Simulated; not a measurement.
**GaAs: a single-point run**

Wanted: a converged single-point run for GaAs, and a check of what comes out. The structure is shown as the input types it. The cell is built on a prototype (wurtzite) and needn't be the phase found in nature.

Program: an electronic-structure code. Level of theory: density functional or hybrid calculation with the settings of its input, plane waves (as first typed). These are calculated values, not measurements.

### 1 Starting point

It takes space group P6_3mc (No. 186, hexagonal). The conventional cell has a = 3.994 Å, b = 3.994 Å, c = 6.585 Å, α = 90.00°, β = 90.00°, γ = 120.00°. Ga (site symmetry 3m) has 4 As at 2.45 to 2.46 Å as nearest neighbours. As (site symmetry 3m) is surrounded by 4 Ga at 2.45 to 2.46 Å.

The cell carries a charge of -0.05 e.

As a file:

```cif
data_structure
_symmetry_space_group_name_H-M 'P6_3mc'
_symmetry_Int_Tables_number 186
_cell_length_a 3.9944
_cell_length_b 3.9944
_cell_length_c 6.5846
_cell_angle_alpha 90.000
_cell_angle_beta 90.000
_cell_angle_gamma 120.000
_cell_volume 90.98
loop_
_atom_site_label
_atom_site_type_symbol
_atom_site_symmetry_multiplicity
_atom_site_Wyckoff_symbol
_atom_site_fract_x
_atom_site_fract_y
_atom_site_fract_z
_atom_site_occupancy
Ga1 Ga 2 b 0.33333 0.66667 0.00059 1
As1 As 2 b 0.33333 0.66667 0.37441 1
```

### 2 The run

The input, input.yaml:

```yaml
crystal:
  lattice:
    - [3.9943924328, 0.0, 0.0]
    - [-1.9971962164, 3.4592453195, 0.0]
    - [0.0, 0.0, 6.5845663545]
  atoms:
    - { symbol: Ga, position: [0.3333333333, 0.6666666667, 0.0005888397] }
    - { symbol: Ga, position: [0.6666666667, 0.3333333333, 0.5005888397] }
    - { symbol: As, position: [0.3333333333, 0.6666666667, 0.3744111603] }
    - { symbol: As, position: [0.6666666667, 0.3333333333, 0.8744111603] }
kpoints:
  mp_grid: { grid: [6, 6, 4] }
hamiltonian:
  xc: pbe
scf:
  occupations: { method: fixed }
  n_extra_bands: 5
  max_iter: 86
output:
  forces: true
  stress: true
  eigenvalues: true
total_charge: -0.05
```

Launch:

```bash
> dft run input.yaml --threads 4 --pin off --max-ram 3686MiB --backend cpu --events-out ev --progress --plain --runs-dir out
```

What happens when this is run?

Nothing was computed: the input was turned down at the start. Its message: «inconsistent input (total_charge, scf.occupations.method): -0.05 gives a fractional electron count (56.050) which fixed/explicit occupations and the σ = 0 step fill (a smearing width below the step floor) cannot realise ...»

The typed charge leaves an electron count that fixed occupations can't fill in whole bands.

Remedy: remove the charge, or use smearing if the charged cell is meant.

Time and hardware: the run behind this (4 atoms in its input) lasted 0.07 s of wall time on 4 threads (processor not recorded). The program was a development build.
